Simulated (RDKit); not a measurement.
# One shape, several levels: SiHSCl2F (SMILES F[Si](S)(Cl)Cl)

Aim: a comparison of 3 runs (MMFF94, UFF, extended Hückel) of SiHSCl2F. 

The results are computed with RDKit 2026.09.1.

## (1) The molecule

SiHSCl2F has 6 atoms, charge 0, and is taken as a singlet. As SMILES, `F[Si](S)(Cl)Cl`. The shape is that of a GFN2-xTB optimisation. This is one conformer, not always the lowest.

Bond lengths: F1–Si2 1.612 Å, Si2–S3 2.140 Å, Si2–Cl4 1.987 Å, Si2–Cl5 2.001 Å, S3–H6 1.328 Å. Angles: F1–Si2–S3 106.3°, F1–Si2–Cl4 107.6°, F1–Si2–Cl5 104.8°, S3–Si2–Cl4 110.1°, S3–Si2–Cl5 113.2°, Cl4–Si2–Cl5 114.3°, Si2–S3–H6 95.8°.

## (2) A single-point energy at MMFF94 (run 1)

The input, mol.sdf:

```

     RDKit          3D

  6  5  0  0  0  0  0  0  0  0999 V2000
    0.9764   -0.7746   -1.1350 F   0  0  0  0  0  0  0  0  0  0  0  0
   -0.2522   -0.0409   -0.3931 Si  0  0  0  0  0  4  0  0  0  0  0  0
    0.0542   -0.3328    1.7051 S   0  0  0  0  0  0  0  0  0  0  0  0
   -1.9265   -0.9425   -0.9693 Cl  0  0  0  0  0  0  0  0  0  0  0  0
   -0.1153    1.8763   -0.9497 Cl  0  0  0  0  0  0  0  0  0  0  0  0
    1.2634    0.2146    1.7421 H   0  0  0  0  0  0  0  0  0  0  0  0
  2  1  1  0
  3  2  1  0
  4  2  1  0
  5  2  1  0
  6  3  1  0
M  END
$$$$
```

The input, run.py:

```python
# MMFF94 energy with RDKit
import json
import numpy as np
from rdkit import Chem
from rdkit.Chem import AllChem

m = Chem.MolFromMolFile("mol.sdf", removeHs=False)
symbols = [a.GetSymbol() for a in m.GetAtoms()]
start = m.GetConformer().GetPositions().copy()

props = AllChem.MMFFGetMoleculeProperties(m, mmffVariant="MMFF94")
ff = AllChem.MMFFGetMoleculeForceField(m, props)
e = ff.CalcEnergy()
g = np.array(ff.CalcGrad()).reshape(-1, 3)
print(f"MMFF94 energy {e:.5f} kcal/mol, gradient norm {np.linalg.norm(g):.4f} kcal/mol/angstrom")
print("atom  type  charge   gradient")
for i, a in enumerate(symbols):
    print(f"{a:<2}{i + 1:<3} {props.GetMMFFAtomType(i):4d} {props.GetMMFFPartialCharge(i):8.4f}  " + " ".join(f"{c:9.4f}" for c in g[i]))
names = ["Bond", "Angle", "StretchBend", "Oop", "Torsion", "VdW", "Ele"]
terms = []
for name in names:
    for other in names:
        getattr(props, f"SetMMFF{other}Term")(other == name)
    terms.append(AllChem.MMFFGetMoleculeForceField(m, props).CalcEnergy())
    print(f"{name:<12} {terms[-1]:11.5f} kcal/mol")
json.dump(dict(symbols=symbols, start=start.tolist(), energy=e, gradient=g.tolist(), charges_other=[props.GetMMFFPartialCharge(i) for i in range(len(symbols))], atom_types=[str(props.GetMMFFAtomType(i)) for i in range(len(symbols))], energy_term_names=names, energy_terms=terms), open("results.json", "w"))
```

Launch:

```bash
$ python run.py
```

Standard output:

```text
MMFF94 energy -11.10549 kcal/mol, gradient norm 53.1509 kcal/mol/angstrom
atom  type  charge   gradient
F 1     11  -0.4110     2.3433    1.5639   -3.5263
Si2     19   1.4812   -36.4736   16.8997   -8.3751
S 3     15  -0.5100     7.5405   -2.0834    1.7977
Cl4     12  -0.3701    23.8619    3.1372    8.5822
Cl5     12  -0.3701     8.6504  -16.8183    0.9297
H 6     71   0.1800    -5.9225   -2.6992    0.5917
Bond             1.54205 kcal/mol
Angle            2.56481 kcal/mol
StretchBend     -0.75670 kcal/mol
Oop              0.00000 kcal/mol
Torsion          0.01097 kcal/mol
VdW             -0.01866 kcal/mol
Ele            -14.44796 kcal/mol
```

Wall time 0.22 s (1 thread of Arm Neoverse V1, shared host).

## (3) A single-point energy at UFF (run 2)

mol.sdf is that of step 2.

The input, run.py:

```python
# UFF energy with RDKit
import json
import numpy as np
from rdkit import Chem
from rdkit.Chem import AllChem

m = Chem.MolFromMolFile("mol.sdf", removeHs=False)
symbols = [a.GetSymbol() for a in m.GetAtoms()]
start = m.GetConformer().GetPositions().copy()

ff = AllChem.UFFGetMoleculeForceField(m)
e = ff.CalcEnergy()
g = np.array(ff.CalcGrad()).reshape(-1, 3)
print(f"UFF energy {e:.5f} kcal/mol, gradient norm {np.linalg.norm(g):.4f} kcal/mol/angstrom")
json.dump(dict(symbols=symbols, start=start.tolist(), energy=e, gradient=g.tolist()), open("results.json", "w"))
```

Launch:

```bash
$ python run.py
```

Standard output:

```text
UFF energy 8.34152 kcal/mol, gradient norm 97.2481 kcal/mol/angstrom
```

Wall time 0.2 s (1 thread of Arm Neoverse V1, shared host).

## (4) The charge distribution at extended Hückel (run 3)

The input, mol.xyz:

```xyz
6

F      0.976420    -0.774560    -1.135020
Si    -0.252250    -0.040920    -0.393120
S      0.054190    -0.332840     1.705080
Cl    -1.926500    -0.942520    -0.969340
Cl    -0.115290     1.876280    -0.949690
H      1.263430     0.214570     1.742090
```

The input, run.py:

```python
import json
import numpy as np
from rdkit import Chem
from rdkit.Chem import AllChem
from rdkit.Chem import rdDetermineBonds
from rdkit.Chem import rdEHTTools

molecule = Chem.MolFromXYZFile("mol.xyz")
symbols = [a.GetSymbol() for a in molecule.GetAtoms()]
start = molecule.GetConformer().GetPositions().copy()

ok, res = rdEHTTools.RunMol(molecule, keepOverlapAndHamiltonianMatrices=True)
if not ok:
    raise RuntimeError("the extended Hueckel run failed")
eps = np.array(res.GetOrbitalEnergies())
nel = res.numElectrons
homo = (nel + 1) // 2 - 1
print(f"{res.numOrbitals} orbitals, {nel} valence electrons, sum of one-electron energies {res.totalEnergy:.4f} eV")
for i in range(max(0, homo - 3), min(len(eps), homo + 6)):
    print(f"{i + 1:4d} {eps[i]:10.4f} eV", "(HOMO)" if i == homo else "(LUMO)" if i == homo + 1 else "")
q = np.array(res.GetAtomicCharges())
print("Mulliken charges:", " ".join(f"{a}{i + 1}={c:+.3f}" for i, (a, c) in enumerate(zip(symbols, q))))
op = res.GetReducedOverlapPopulationMatrix()
pairs = [(k, i, op[i * (i + 1) // 2 + k]) for i in range(len(symbols)) for k in range(i) if abs(op[i * (i + 1) // 2 + k]) > 0.1]
print("reduced overlap populations above 0.1")
for k, i, p in pairs:
    print(f"  {symbols[k]}{k + 1}-{symbols[i]}{i + 1} {p:7.3f}")
json.dump(dict(symbols=symbols, start=start.tolist(), energy=res.totalEnergy * 23.060548, homo=eps[homo], lumo=eps[homo + 1] if homo + 1 < len(eps) else None, orbital_energies=eps.round(4).tolist(), charges_mulliken=q.tolist(), bond_orders=[[k + 1, i + 1, round(p, 4)] for k, i, p in pairs], nel=nel), open("results.json", "w"))
```

Launch:

```bash
$ python run.py
```

Standard output:

```text
21 orbitals, 32 valence electrons, sum of one-electron energies -593.7427 eV
  13   -13.5102 eV
  14   -13.4550 eV
  15   -11.6077 eV
  16   -10.9600 eV (HOMO)
  17     2.1503 eV (LUMO)
  18    11.8780 eV
  19    16.0900 eV
  20    22.1332 eV
  21    35.2260 eV
Mulliken charges: F1=-0.728 Si2=+1.850 S3=-0.318 Cl4=-0.388 Cl5=-0.392 H6=-0.024
reduced overlap populations above 0.1
  F1-Si2   0.380
  Si2-S3   0.689
  Si2-Cl4   0.741
  Si2-Cl5   0.733
  S3-H6   0.725
```

Run time: 0.2 s. Hardware: 1 thread of Arm Neoverse V1, shared host.

Atomic charges (e):

```
atom  Mulliken
  F1    -0.728
 Si2    +1.850
  S3    -0.318
 Cl4    -0.388
 Cl5    -0.392
  H6    -0.024
```

## (5) Overview of the runs

```csv
run,level,task,energy (Eh),largest force (eV/Å),wall time
1,MMFF94,energy,-0.017698,1.781,0.22 s
2,UFF,energy,0.013293,1.844,0.2 s
3,extended Hückel,properties,-21.819641,–,0.2 s
```

## (6) What came out

| quantity | value |
| --- | --- |
| run 3: sum of orbital energies | -21.81964 Eh |
| run 3: HOMO energy | -10.96 eV |
| run 3: LUMO energy | 2.15 eV |
| run 3: HOMO–LUMO gap | 13.11 eV |

In words: Force-field and semi-empirical energies have zeros of their own, so their totals don't compare. All runs together took 0.62 s, the longest 0.22 s.
